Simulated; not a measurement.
# TeAs2: a trial structure relaxed, part 2 of 2

Where does TeAs2 go from the start given, cadmium chloride type (R-3m, No. 166)?

DFT r2SCAN, scalar-relativistic, plane waves, PAW. The steps go on from the part before.

## (4) Relaxing cell and atoms

The input, input.yaml:

```yaml
crystal:
  lattice:
    - [1.9152296384, 1.1057583473, 5.6698503834]
    - [-1.9152296384, 1.1057583473, 5.6698503834]
    - [0.0, -2.2115166945, 5.6698503834]
  atoms:
    - { symbol: Te, position: [0.0, 0.0, 0.0] }
    - { symbol: As, position: [0.7860254708, 0.7860254708, 0.7860254708] }
    - { symbol: As, position: [0.2139745292, 0.2139745292, 0.2139745292] }
basis:
  ecutwfc: 500
kpoints:
  mp_grid: { grid: [12, 12, 12] }
hamiltonian:
  xc: r2scan
scf:
  occupations: { method: gaussian, width: 0.1 }
output:
  forces: true
  stress: true
  eigenvalues: true
relax:
  adjacent_minimum: "off"
  f_tol: 0.01
  max_steps: 80
  cell: { stress_tol: 0.05 }
```

Run with:

```bash
dft run input.yaml --threads 1 --pin off --max-ram 2560MiB --backend cpu --events-out ev --progress --plain --runs-dir out
```

The log of the run:

```text
Warning: RAYON_NUM_THREADS=1 ignored (pool sized by the plan → 1); use --threads N
basis.fft_grid_basis auto: the FFT boxes are laid along the combinations [[1, 0, -1], [0, 1, -1], [0, 0, 1]] of the cell's own vectors, 3.830, 3.830 and 6.086 Å long. The dense box has 30×30×45 points. Along the cell's own vectors, as sized, it would have 45×45×45, 2.25 times as many. Of the 12 symmetry operations that the crystal satisfies within crystal.symmetry.tolerance (time reversal apart; of a slab, those that keep its plane) the dense box along the cell's own vectors carries 12, and the one as laid loses 8 of those. basis.fft_grid_basis: typed keeps the cell's own vectors: state it where this run's energies or levels are differenced outside the engine with another run's, or held beside a run that keeps those vectors.
Engine: dft, x86_64-unknown-linux-gnu
Pseudopotentials: kind: paw
Pseudopotential: Te, paw, valence charge 16, recommended cutoff 500 eV (meta_gga), Te.paw
Pseudopotential: As, paw, valence charge 15, recommended cutoff 500 eV (meta_gga), As.paw
Functional definition: r2SCAN
  parameter k0 = 0.174
  parameter k1 = 0.065
  parameter a1 = 4.9479
  exchange = r2scan_x(k0 = k0, k1 = k1, a1 = a1)
  correlation = r2scan_c
Crystal: 3 atoms, lattice volume = 72.045 Å³
Basis set: ecut = 500 eV, 1779 PW (Γ), FFT grids on a1−a3, a2−a3, a3, exchange–correlation on 120×120×180 points (64 copies of the dense FFT grid, shifted against one another)
Bands: 28, of which v1, the nominal top of the filled ones, is band 23 counted from 1 (22 counted from 0)
Symmetry: 12 space group operations
Space group: R-3m (ITA 166), of the structure as read, at distance tolerance 4.2e-5 Å
k-points: 189 of 1728
Non-local potential: Te, projectors of the file, l = 0: 2, l = 1: 2, l = 2: 2, l = 3: 2
Non-local potential: As, projectors of the file, l = 0: 2, l = 1: 2, l = 2: 3, l = 3: 1
PAW form: soft (Blöchl's): semilocal exchange-correlation on the pseudo side does not see the compensation charge
PAW frozen core: Te, regenerated for the run's functional (the file was generated under x = pbe(κ = 0.804, μ = 0.2195149727645171), c = pbe(β = 0.06672455060314922))
PAW frozen core: As, regenerated for the run's functional (the file was generated under x = pbe(κ = 0.804, μ = 0.2195149727645171), c = pbe(β = 0.06672455060314922))
PAW one-centre angular grid: Te, 590 points (default); XC on 160 Gauss nodes
PAW one-centre angular grid: As, 590 points (default); XC on 160 Gauss nodes
Initial density: superposition of atomic densities (neutral atoms: chi_scale 0, normalization atom), corrected by the library's trained network
Initial wavefunctions: pseudopotential atomic-orbital guess
Functional: x = r2scan, c = r2scan; τ floored in thin density (d = 2e-4 eV/Å³)
SCF iter   1: F=—  HF=-16723.006933 eV  |F-HF|=—  |Δ(HF+E_count)|=         —  Δρ=3.10e-3  dr2=8.83e-3  dr2_τ=1.39e-3  ethr=1.77e-3  ⟨swp⟩=6.0  Hψ=22531  notcnv=0
preconditioner: auto → Kerker (q_TF=auto, 2.532 Å⁻¹)  [metal: Δε(μ)=0.027 eV  Ē_g=9.449 eV  σ=0.100 eV  W_gap=0.15  n_scr=22 (ndim 8)  ℏωp=17.5 eV  f_vac=0.001  D(μ)=1.23/eV (n_scr^D=2)]
SCF iter   2: F=—  HF=-16723.025930 eV  |F-HF|=—  |Δ(HF+E_count)|=   1.90e-2  Δρ=2.01e-3  dr2=2.60e-3  dr2_τ=3.22e-5  ethr=1.92e-5  ⟨swp⟩=2.0  Hψ=11021  notcnv=0  defer=110
SCF iter   3: F=—  HF=-16723.026704 eV  |F-HF|=—  |Δ(HF+E_count)|=   7.75e-4  Δρ=1.20e-3  dr2=1.01e-3  dr2_τ=1.17e-5  ethr=5.66e-6  ⟨swp⟩=1.0  Hψ=5182  notcnv=0  defer=110
SCF iter   4: F=—  HF=-16723.027079 eV  |F-HF|=—  |Δ(HF+E_count)|=   3.75e-4  Δρ=1.81e-4  dr2=3.23e-5  dr2_τ=3.25e-7  ethr=2.19e-6  ⟨swp⟩=2.0  Hψ=6689  notcnv=0  defer=110
SCF iter   5: F=—  HF=-16723.027088 eV  |F-HF|=—  |Δ(HF+E_count)|=   8.37e-6  Δρ=6.45e-5  dr2=5.89e-6  dr2_τ=3.18e-8  ethr=7.02e-8  ⟨swp⟩=2.0  Hψ=6449  notcnv=0  defer=110
SCF iter   6: F=—  HF=-16723.027087 eV  |F-HF|=—  |Δ(HF+E_count)|=   4.31e-7  Δρ=1.81e-5  dr2=4.22e-7  dr2_τ=3.78e-9  ethr=1.28e-8  ⟨swp⟩=2.0  Hψ=6674  notcnv=0  defer=110
SCF iter   7: F=-16723.027087 eV  HF=-16723.027087 eV  |F-HF|=1.30e-8  |Δ(HF+E_count)|=   1.56e-8  Δρ=5.62e-6  dr2=2.54e-8  dr2_τ=5.03e-10  ethr=2.17e-10  ⟨swp⟩=8.2  Hψ=22301  notcnv=0
SCF 1 converged in 7 iterations: F = -16723.027087 eV  dr2 = 2.54e-8
relax step   1: F+E_penalty+E_count = -16723.02708740 eV  Δ(F+E_penalty+E_count) = +0.000e0 eV  max|allowed force component| = 8.186e-3 eV/Å  Δτ_max = 0.0000 Å  P = +0.004 GPa  Ω = 72.045 Å³  (7 SCF iters, dr2 threshold 1.00e-7 eV, accepted)
Crystal: 3 atoms, lattice volume = 72.181 Å³
Initial density: handed on by an earlier stage of this run
Initial wavefunctions: those handed on with the density
iter 1 solved again at ethr=6.33e-8 eV; its pass at ethr=3.10e-3 eV (dr2=2.91e-5 eV) is discarded
SCF iter   1: F=—  HF=-16723.027259 eV  |F-HF|=—  |Δ(HF+E_count)|=         —  Δρ=2.42e-4  dr2=3.92e-5  dr2_τ=1.61e-4  ethr=6.33e-8  ⟨swp⟩=3.1  Hψ=30908  notcnv=0
preconditioner: auto → Kerker (q_TF=auto, 2.531 Å⁻¹)  [metal: Δε(μ)=0.034 eV  Ē_g=9.431 eV  σ=0.100 eV  W_gap=0.19  n_scr=22 (ndim 8)  ℏωp=17.5 eV  f_vac=0.007  D(μ)=1.21/eV (n_scr^D=2)]
SCF iter   2: F=—  HF=-16723.027637 eV  |F-HF|=—  |Δ(HF+E_count)|=   3.79e-4  Δρ=1.30e-4  dr2=9.87e-6  dr2_τ=1.15e-7  ethr=6.33e-8  ⟨swp⟩=2.0  Hψ=9036  notcnv=0
SCF iter   3: F=—  HF=-16723.027641 eV  |F-HF|=—  |Δ(HF+E_count)|=   3.09e-6  Δρ=4.13e-5  dr2=1.48e-6  dr2_τ=1.42e-8  ethr=2.14e-8  ⟨swp⟩=2.0  Hψ=6236  notcnv=0
SCF iter   4: F=-16723.027641 eV  HF=-16723.027641 eV  |F-HF|=5.72e-9  |Δ(HF+E_count)|=   5.32e-7  Δρ=1.15e-5  dr2=1.55e-7  dr2_τ=1.26e-9  ethr=6.52e-10  ⟨swp⟩=6.9  Hψ=23773  notcnv=0
SCF 2 converged in 4 iterations: F = -16723.027641 eV  dr2 = 1.55e-7
relax step   2: F+E_penalty+E_count = -16723.02764110 eV  Δ(F+E_penalty+E_count) = -5.537e-4 eV  max|allowed force component| = 2.958e-2 eV/Å  Δτ_max = 0.0009 Å  P = +0.040 GPa  Ω = 72.181 Å³  energy of the carried Pulay correction = -1.608e-5 eV  (4 SCF iters, dr2 threshold 3.00e-7 eV, accepted)
Crystal: 3 atoms, lattice volume = 72.271 Å³
iter 1 solved again at ethr=2.19e-7 eV; its pass at ethr=3.10e-3 eV (dr2=1.01e-4 eV) is discarded
SCF iter   1: F=—  HF=-16723.027599 eV  |F-HF|=—  |Δ(HF+E_count)|=         —  Δρ=2.10e-4  dr2=9.18e-5  dr2_τ=7.39e-5  ethr=2.19e-7  ⟨swp⟩=2.0  Hψ=25866  notcnv=0
preconditioner: auto → Kerker (q_TF=auto, 2.530 Å⁻¹)  [metal: Δε(μ)=0.031 eV  Ē_g=9.422 eV  σ=0.100 eV  W_gap=0.18  n_scr=22 (ndim 8)  ℏωp=17.5 eV  f_vac=0.007  D(μ)=1.20/eV (n_scr^D=2)]
SCF iter   2: F=—  HF=-16723.027748 eV  |F-HF|=—  |Δ(HF+E_count)|=   1.49e-4  Δρ=1.41e-4  dr2=3.82e-5  dr2_τ=8.85e-8  ethr=2.00e-7  ⟨swp⟩=2.0  Hψ=6785  notcnv=0
SCF iter   3: F=—  HF=-16723.027743 eV  |F-HF|=—  |Δ(HF+E_count)|=   4.37e-6  Δρ=3.53e-5  dr2=3.45e-6  dr2_τ=2.02e-8  ethr=8.30e-8  ⟨swp⟩=2.0  Hψ=6017  notcnv=0
SCF iter   4: F=—  HF=-16723.027743 eV  |F-HF|=—  |Δ(HF+E_count)|=   1.95e-7  Δρ=2.10e-5  dr2=4.92e-7  dr2_τ=3.32e-9  ethr=7.49e-9  ⟨swp⟩=2.0  Hψ=6177  notcnv=0
SCF iter   5: F=-16723.027743 eV  HF=-16723.027743 eV  |F-HF|=6.12e-8  |Δ(HF+E_count)|=   9.02e-8  Δρ=5.08e-6  dr2=5.16e-8  dr2_τ=4.05e-10  ethr=1.66e-10  ⟨swp⟩=3.0  Hψ=22075  notcnv=0
SCF 3 converged in 5 iterations: F = -16723.027743 eV  dr2 = 5.16e-8
relax step   3: F+E_penalty+E_count = -16723.02774309 eV  Δ(F+E_penalty+E_count) = -1.020e-4 eV  max|allowed force component| = 6.803e-3 eV/Å  Δτ_max = 0.0044 Å  P = -0.109 GPa  Ω = 72.271 Å³  energy of the carried Pulay correction = -2.684e-5 eV  (5 SCF iters, dr2 threshold 7.66e-8 eV, accepted)
Crystal: 3 atoms, lattice volume = 72.159 Å³
iter 1 solved again at ethr=6.98e-9 eV; its pass at ethr=3.10e-3 eV (dr2=3.21e-6 eV) is discarded
SCF iter   1: F=—  HF=-16723.027761 eV  |F-HF|=—  |Δ(HF+E_count)|=         —  Δρ=4.49e-5  dr2=1.66e-6  dr2_τ=9.99e-6  ethr=6.98e-9  ⟨swp⟩=2.9  Hψ=25946  notcnv=0
preconditioner: auto → Kerker (q_TF=auto, 2.531 Å⁻¹)  [metal: Δε(μ)=0.028 eV  Ē_g=9.432 eV  σ=0.100 eV  W_gap=0.16  n_scr=22 (ndim 8)  ℏωp=17.5 eV  f_vac=0.006  D(μ)=1.20/eV (n_scr^D=2)]
SCF iter   2: F=—  HF=-16723.027798 eV  |F-HF|=—  |Δ(HF+E_count)|=   3.63e-5  Δρ=3.86e-5  dr2=1.26e-6  dr2_τ=6.87e-9  ethr=3.62e-9  ⟨swp⟩=2.0  Hψ=8720  notcnv=0
SCF iter   3: F=—  HF=-16723.027798 eV  |F-HF|=—  |Δ(HF+E_count)|=   1.86e-7  Δρ=1.84e-5  dr2=3.77e-7  dr2_τ=1.74e-9  ethr=2.73e-9  ⟨swp⟩=1.0  Hψ=5292  notcnv=0
SCF iter   4: F=-16723.027798 eV  HF=-16723.027798 eV  |F-HF|=1.41e-9  |Δ(HF+E_count)|=   1.68e-8  Δρ=4.48e-6  dr2=1.97e-8  dr2_τ=1.74e-10  ethr=9.35e-11  ⟨swp⟩=3.0  Hψ=21363  notcnv=0
SCF 4 converged in 4 iterations: F = -16723.027798 eV  dr2 = 1.97e-8
relax step   4: F+E_penalty+E_count = -16723.02779796 eV  Δ(F+E_penalty+E_count) = -5.488e-5 eV  max|allowed force component| = 1.886e-4 eV/Å  Δτ_max = 0.0008 Å  P = -0.002 GPa  Ω = 72.159 Å³  energy of the carried Pulay correction = -1.340e-5 eV  (4 SCF iters, dr2 threshold 4.30e-8 eV, accepted)
Initial wavefunctions: pseudopotential atomic-orbital guess (no wavefunctions were taken with the density)
iter 1 solved again at ethr=2.82e-8 eV; its pass at ethr=3.10e-3 eV (dr2=1.30e-5 eV) is discarded
SCF iter   1: F=—  HF=-16723.027809 eV  |F-HF|=—  |Δ(HF+E_count)|=         —  Δρ=1.99e-5  dr2=2.40e-8  dr2_τ=6.21e-9  ethr=2.82e-8  ⟨swp⟩=3.2  Hψ=36161  notcnv=0
preconditioner: auto → Kerker (q_TF=auto, 2.531 Å⁻¹)  [metal: Δε(μ)=0.028 eV  Ē_g=9.431 eV  σ=0.100 eV  W_gap=0.16  n_scr=22 (ndim 8)  ℏωp=17.5 eV  f_vac=0.006  D(μ)=1.20/eV (n_scr^D=2)]
SCF iter   2: F=—  HF=-16723.027811 eV  |F-HF|=—  |Δ(HF+E_count)|=   1.65e-6  Δρ=1.03e-5  dr2=1.15e-8  dr2_τ=1.59e-8  ethr=5.21e-11  ⟨swp⟩=2.2  Hψ=9402  notcnv=0
SCF iter   3: F=—  HF=-16723.027812 eV  |F-HF|=—  |Δ(HF+E_count)|=   6.82e-7  Δρ=1.14e-6  dr2=1.93e-9  dr2_τ=3.46e-11  ethr=2.49e-11  ⟨swp⟩=2.0  Hψ=6824  notcnv=0
SCF iter   4: F=—  HF=-16723.027812 eV  |F-HF|=—  |Δ(HF+E_count)|=   1.14e-8  Δρ=1.39e-6  dr2=4.89e-10  dr2_τ=2.76e-10  ethr=4.19e-12  ⟨swp⟩=2.0  Hψ=8676  notcnv=0
SCF iter   5: F=—  HF=-16723.027812 eV  |F-HF|=—  |Δ(HF+E_count)|=   1.15e-8  Δρ=1.74e-7  dr2=3.81e-11  dr2_τ=9.14e-13  ethr=1.06e-12  ⟨swp⟩=2.0  Hψ=6822  notcnv=0
SCF iter   6: F=-16723.027812 eV  HF=-16723.027812 eV  |F-HF|=0.00e0  |Δ(HF+E_count)|=  7.28e-12  Δρ=6.92e-8  dr2=5.69e-12  dr2_τ=1.11e-13  ethr=1.00e-12  ⟨swp⟩=6.8  Hψ=23560  notcnv=0
SCF 5 converged in 6 iterations: F = -16723.027812 eV  dr2 = 5.69e-12
relax step   5: F+E_penalty+E_count = -16723.02781182 eV  Δ(F+E_penalty+E_count) = -1.385e-5 eV  max|allowed force component| = 2.432e-4 eV/Å  Δτ_max = 0.0000 Å  P = -0.001 GPa  Ω = 72.159 Å³  stress off target by 8.86e-3 GPa  SCF on the basis re-selected at this cell (its energy is not comparable with the rows above)  (6 SCF iters)
basis re-selected at this cell: Δ(F+E_penalty+E_count) = -1.385e-5 eV, ΔP = +0.000 GPa vs the last step (what re-selecting the basis moved, of the pressure what is left beyond the Pulay correction that the steps carried, after the strain that the cell walked since its last selection, with what the two solves' SCF thresholds leave and, on support functions, any second-order correction that the steps lacked; it is no measure of the basis error at this ecutwfc). This SCF's stress stands 8.86e-3 GPa from its target on what of the cell is left free (relax.cell.stress_tol is 5.00e-2 GPa) and its largest allowed force component is 2.43e-4 eV/Å (relax.f_tol is 1.00e-2 eV/Å): within both
SCF converged after 6 iterations
Free energy (F): -16723.027812 eV
Harris-Foulkes:  -16723.027812 eV  (|F-HF|=0.00e0)
Internal energy: -16723.021807 eV  (E = F + TS)
E sigma→0 (E₀):  -16723.024810 eV
Entropy (-TS):   -0.006004 eV (-2.001 meV/atom)
Fermi energy:    10.551355 eV
--- Per-component energies (eV) ---
  E_band       = -732.592673
  E_kinetic    = 383.621863
  E_local      = -4410.646761  (includes V_loc(G=0)·N_el)
  E_nonlocal   = -1651.569283
  E_hartree    = 2578.676882
  E_xc         = -262.735184
  E_vxc        = -279.877477  (∫ρ·V_xc dr)
  E_paw        = -8379.522516  (= ΣΔE_a)
  E_vpaw       = 52.609263  (= ΣTr[D̂ρ^β])
  E_aug_tail   = -0.000050  (compensation charges beyond the density's cutoff)
  E_vtau       = 15.915994  (kinetic-family band-sum trace: ∫τ·v_τ [+ j·A + Jᵃ·Aᵃ] dr)
  E_ewald      = -4978.216799
  E_core_change = -2.629960  (= ΣΔE_core)
  E_smearing   = -0.006004  (= −TS)
  E_closure    = -0.000000  (closes the sum)
  Σ components = -16723.027812   (vs F -16723.027812, Δ=0.00e0)
--- Forces (eV/Å), atoms counted from 1 ---
  atom   1  Te     0.00000000     0.00000000     0.00000000
  atom   2  As     0.00000000    -0.00000000    -0.00024323
  atom   3  As    -0.00000000     0.00000000     0.00024323
  max |Σ_I F_I| component: 2.31e-18 eV/Å
--- Stress (GPa, compression-positive) ---
        0.002295       0.000000       0.000000
        0.000000       0.002295      -0.000000
        0.000000      -0.000000      -0.008858
  P = ⅓ Tr σ = -0.0014 GPa (-0.014 kbar)
--- Band table (eV; the first three rows and the last of 189) ---
  k-point 0: bands = ["-27.6808", "-27.6580", "-27.6580", "-27.6122", "-27.6122", "-26.3371", "-26.3371", "-26.3278", "-26.3068", "-26.3068", "-26.3006", "-26.2745", "-26.2745", "-26.2628", "-26.2628", "-4.4416", "-0.4058", "0.5298", "8.7883", "9.2600", "9.2600", "9.9251", "9.9251", "10.2544", "12.6373", "12.6373", "15.5455", "17.8156"]
  k-point 1: bands = ["-27.6806", "-27.6581", "-27.6580", "-27.6122", "-27.6117", "-26.3371", "-26.3362", "-26.3274", "-26.3070", "-26.3062", "-26.3004", "-26.2750", "-26.2749", "-26.2637", "-26.2627", "-4.3549", "-0.4048", "0.6230", "7.6410", "8.8399", "9.0794", "9.8140", "10.1364", "11.3265", "12.5105", "12.8616", "15.0738", "17.5060"]
  k-point 2: bands = ["-27.6799", "-27.6586", "-27.6582", "-27.6121", "-27.6103", "-26.3369", "-26.3336", "-26.3262", "-26.3077", "-26.3045", "-26.3000", "-26.2764", "-26.2761", "-26.2662", "-26.2624", "-4.0976", "-0.3726", "0.8225", "6.3336", "7.6965", "8.7033", "9.4900", "10.4585", "12.2108", "12.4555", "13.4120", "14.3850", "17.1675"]
  k-point 188: bands = ["-27.6809", "-27.6580", "-27.6580", "-27.6122", "-27.6122", "-26.3375", "-26.3375", "-26.3277", "-26.3057", "-26.3057", "-26.3005", "-26.2753", "-26.2753", "-26.2627", "-26.2627", "-3.4173", "-3.1546", "3.6367", "6.8579", "8.6093", "8.6093", "11.5948", "11.5948", "11.7594", "11.7594", "12.4414", "12.7515", "15.4392"]
--- Relaxed structure (4 steps of the walk, 4 accepted, 1 SCFs on fresh bases) ---
  F+E_penalty+E_count = -16723.02781182 eV   max|allowed force component| = 2.432e-4 eV/Å   (the final SCF, on the basis selected at the relaxed cell)
  cell:  # Å, volume = 72.1587 Å³
    - [1.9213671377555641, 1.1093018342118626, 5.6425739190789805]
    - [-1.9213671377555641, 1.1093018342118626, 5.6425739190789805]
    - [-3.71667430141071e-34, -2.218603668373965, 5.642573919088763]
  atoms:
    - { symbol: Te, position: [-3.1870393372037445e-20, -3.1870393372037475e-20, -3.1870393372758026e-20] }
    - { symbol: As, position: [0.7857557739032951, 0.7857557739032951, 0.785755773903295] }
    - { symbol: As, position: [0.2142442260967051, 0.2142442260967051, 0.21424422609670513] }
```

It took 2.3 min on 1 thread of Intel Xeon Platinum 8488C (Sapphire Rapids), shared host; peak memory 0.85 GiB.

Relaxation path:

```
step  E - E(step 1) (eV/cell)  largest force component (eV/Å)  pressure (GPa)  volume (Å³)
   1                   0.0000                          0.0082            0.00        72.05
   2                  -0.0006                          0.0296            0.04        72.18
   3                  -0.0007                          0.0068           -0.11        72.27
   4                  -0.0007                          0.0002            0.00        72.16
   5                  -0.0007                          0.0002            0.00        72.16
```

Step 1 is the start. Step 5 repeats the geometry before it on a plane-wave basis chosen anew for that cell, so its energy need not be comparable with the rows above.

Lengths and angles in the start's conventional setting:

|  | before | after | change |
| --- | --- | --- | --- |
| a (Å) | 3.830 | 3.843 | +0.3 % |
| b (Å) | 3.830 | 3.843 | +0.3 % |
| c (Å) | 17.010 | 16.928 | -0.5 % |
| volume (Å³/atom) | 24.02 | 24.05 | +0.2 % |
| shortest distance (Å) | 2.735 | 2.742 | +0.2 % |
| space group (0.01 Å) | R-3m | R-3m | same |

The run keeps the 12 symmetry operations of the start, so it could not have lowered the symmetry.

## (5) Results

This closing draws on all 2 parts. Changes of volume or cell count from the first structure of part 1.

Formation energies count from the elements, computed with the same settings in runs not shown here.

| quantity | value |
| --- | --- |
| cell (conventional) | a = 3.843 Å, b = 3.843 Å, c = 16.928 Å, α = 90.00°, β = 90.00°, γ = 120.00° |
| space group | R-3m (No. 166) |
| volume | 24.05 Å³/atom |
| gap on the mesh | none (metal) |
| formation energy from the elements | +0.322 eV/atom |

What this shows: The space group stayed R-3m, and from the first guess the volume went from 25.24 to 24.05 Å³/atom. The formation energy of +0.32 eV/atom is positive, so the elements lie lower than this structure; another structure of the compound can lie lower. The runs treat Te without spin-orbit coupling.
